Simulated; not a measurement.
# RbBaBe: the cost of one run

Computed with an electronic-structure code (DFT PBE, scalar-relativistic, plane waves, PAW, unless a step's input says otherwise).

## 1. The structure to begin with

It takes space group P6_3mc (No. 186, hexagonal). Conventional cell: a = 4.873 Å, b = 4.873 Å, c = 8.575 Å, α = 90.00°, β = 90.00°, γ = 120.00°. Rb (site symmetry 3m) has 6 Ba at 3.41 to 3.67 Å and 6 Be at 3.46 to 3.62 Å in its first shell of neighbours. Around Ba (site symmetry 3m) lie 3 Be at 2.84 Å and 3 Rb at 3.41 Å. Be (site symmetry 3m) has 3 Ba at 2.84 Å and 3 Rb at 3.46 Å in its first shell of neighbours.

As a file:

```cif
data_structure
_symmetry_space_group_name_H-M 'P 1'
_symmetry_Int_Tables_number 1
_cell_length_a 4.8729
_cell_length_b 4.8729
_cell_length_c 8.5753
_cell_angle_alpha 90.000
_cell_angle_beta 90.000
_cell_angle_gamma 120.000
_cell_volume 176.34
loop_
_atom_site_label
_atom_site_type_symbol
_atom_site_fract_x
_atom_site_fract_y
_atom_site_fract_z
_atom_site_occupancy
Rb1 Rb 0.00000 0.00000 0.00000 1
Rb2 Rb 0.00000 0.00000 0.50000 1
Ba1 Ba 0.33333 0.66667 0.77500 1
Ba2 Ba 0.66667 0.33333 0.27500 1
Be1 Be 0.33333 0.66667 0.23400 1
Be2 Be 0.66667 0.33333 0.73400 1
```

This is candidate A: YSiAu type (P6_3mc, No. 186).

(A quick probe on a coarse mesh, which set the mesh and smearing, is not shown.)

## 3. Rough relaxation on the coarse mesh (candidate A)

The input, input.yaml:

```yaml
crystal:
  lattice:
    - [4.8728995604, 0.0, 0.0]
    - [-2.4364497803, 4.2200548094, 0.0]
    - [0.0, 0.0, 8.5753005338]
  atoms:
    - { symbol: Rb, position: [0.0, 0.0, 0.0] }
    - { symbol: Rb, position: [0.0, 0.0, 0.5] }
    - { symbol: Ba, position: [0.3333333333, 0.6666666667, 0.775] }
    - { symbol: Ba, position: [0.6666666667, 0.3333333333, 0.275] }
    - { symbol: Be, position: [0.3333333333, 0.6666666667, 0.234] }
    - { symbol: Be, position: [0.6666666667, 0.3333333333, 0.734] }
basis:
  ecutwfc: 420
kpoints:
  mp_grid: { grid: [6, 6, 2] }
hamiltonian:
  xc: pbe
scf:
  occupations: { method: gaussian, width: 0.1 }
  lower_state_search: "off"
output:
  forces: true
  stress: true
  eigenvalues: true
relax:
  adjacent_minimum: "off"
  f_tol: 0.04
  max_steps: 70
  cell: { stress_tol: 0.4 }
```

Command:

```sh
dft run input.yaml --threads 1 --pin off --max-ram 2560MiB --backend cpu --events-out ev --progress --plain --runs-dir out
```

What time and memory should one allow on 1 thread of Arm Neoverse V1, shared host?

About 2 min, with a peak of 0.44 GiB.
